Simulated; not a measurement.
# C3H8O (1-propanol): HF/STO-3G

Aim: the electronic atomisation energy of C3H8O (1-propanol) at HF/STO-3G, from 4 runs. 

The calculation is run with an electronic-structure code.

## Step 1: The molecule

C3H8O has 12 atoms, charge 0, and is taken as a singlet. SMILES: `CCCO`. The shape is that of a PBE0-D4/def2-TZVP optimisation.

Bond lengths: C1–C2 1.519 Å, C2–C3 1.516 Å, C3–O4 1.412 Å, C1–H5 1.094 Å, C1–H6 1.092 Å, C1–H7 1.093 Å, C2–H8 1.097 Å, C2–H9 1.094 Å, C3–H10 1.101 Å, C3–H11 1.094 Å, O4–H12 0.961 Å. Some angles: C1–C2–C3 112.3°, C2–C3–O4 113.3°, C1–C2–H8 109.7°, C1–C2–H9 110.5°, C3–C2–H8 109.0°, C3–C2–H9 108.6°, C2–C1–H5 111.3°, C2–C1–H6 111.4°, C2–C1–H7 111.1°, C2–C3–H10 109.8°.

## Step 2: The energy at HF/STO-3G

Input file job.yaml:

```yaml
crystal:
  periodic: [false, false, false]
  atoms:
    - {symbol: C, position_ang: [-0.969100, 1.139200, -0.250500]}
    - {symbol: C, position_ang: [-0.161900, 0.113800, 0.526800]}
    - {symbol: C, position_ang: [0.802100, -0.651000, -0.358500]}
    - {symbol: O, position_ang: [1.602700, -1.571400, 0.351900]}
    - {symbol: H, position_ang: [-1.556100, 0.666100, -1.042600]}
    - {symbol: H, position_ang: [-1.662800, 1.676100, 0.399200]}
    - {symbol: H, position_ang: [-0.316500, 1.879500, -0.721400]}
    - {symbol: H, position_ang: [-0.839700, -0.597900, 1.015100]}
    - {symbol: H, position_ang: [0.408200, 0.599300, 1.325000]}
    - {symbol: H, position_ang: [0.247500, -1.152600, -1.166000]}
    - {symbol: H, position_ang: [1.500700, 0.042600, -0.835000]}
    - {symbol: H, position_ang: [1.022000, -2.198800, 0.790000]}
basis:
  gaussian: {orbitals: STO-3G}
hamiltonian: {xc: hf}
accuracy: high
output: {orbitals: {seedname: orbitals}}
```

Run with:

```sh
$ dft run job.yaml --threads 1 --pin off --max-ram 3480MiB --events-out events.jsonl --progress --plain --runs-dir runs
```

Output:

```text
Warning: RAYON_NUM_THREADS=1 ignored (pool sized by the plan → 1); use --threads N
Functional definition: HF
  name "HF"
  exchange = exact_x
  correlation = 0
573 factors; integrals over basis functions are off by at most 3.0e-8 eV
mean field evaluation 1: about -5187.5118 eV, gradient 2.2e1 eV
mean field evaluation 2: about -5187.7762 eV, gradient 2.2e1 eV
mean field evaluation 4: about -5189.4698 eV, gradient 1.2e0 eV
mean field evaluation 8: about -5189.4747 eV, gradient 2.9e-6 eV
mean field -5189.47469844 eV, -190.7096776155 hartree, gradient 1.1e-8 eV, S^2 0.000000; 0 other end points of the search recorded, 0 dependent functions left out
reference -5189.47469844 eV, -190.7096776155 hartree; 17, 17 occupied and 11, 11 virtual orbitals, 573 factors
Total energy: -5189.47469844 eV, -190.7096776155 hartree
```

Wall time 0.26 s (1 thread of Arm Neoverse V1, shared host).

## Step 3: The C atom at the same level

Input file run.yaml:

```yaml
crystal:
  periodic: [false, false, false]
  atoms:
    - {symbol: C, position_ang: [0.000000, 0.000000, 0.000000]}
basis:
  gaussian: {orbitals: STO-3G}
magnetization: {spin_polarized: true, initial_magnetization: 2}
hamiltonian: {xc: hf}
accuracy: high
```

Run the same way, it converges to -37.19839 Eh (log not shown).

## Step 4: The H atom, same level

Input file molecule.yaml:

```yaml
crystal:
  periodic: [false, false, false]
  atoms:
    - symbol: H
      position_ang: [0.000000, 0.000000, 0.000000]
basis:
  gaussian:
    orbitals: STO-3G
magnetization:
  spin_polarized: true
  initial_magnetization: 1
hamiltonian:
  xc: hf
accuracy: high
```

Run the same way, it converges to -0.46658 Eh (log not shown).

## Step 5: The O atom, same level

Input file molecule.yaml:

```yaml
crystal:
  periodic: [false, false, false]
  atoms:
    - symbol: O
      position_ang: [0.000000, 0.000000, 0.000000]
basis:
  gaussian:
    orbitals: STO-3G
total_charge: 0
magnetization:
  spin_polarized: true
  initial_magnetization: 2
hamiltonian:
  xc: hf
accuracy: high
```

Run the same way, it converges to -73.80415 Eh (log not shown).

## Step 6: Outcome

Level: HF/STO-3G.

```
                     quantity          value
       molecule: total energy  -190.70968 Eh
        molecule: HOMO energy       -9.41 eV
        molecule: LUMO energy       15.58 eV
      molecule: HOMO–LUMO gap       24.99 eV
         C atom: total energy   -37.19839 Eh
                 C atom: ⟨S²⟩          2.000
         H atom: total energy    -0.46658 Eh
                 H atom: ⟨S²⟩          0.750
         O atom: total energy   -73.80415 Eh
                 O atom: ⟨S²⟩          2.000
electronic atomisation energy      42.931 eV
```

In words: Taking the molecule apart into free atoms costs 42.93 eV (990 kcal/mol), before zero-point energy and without spin-orbit coupling. Hartree–Fock lacks the correlation of the bonding pairs, which as a rule makes this value much too low; in minimal bases other errors can mask that.
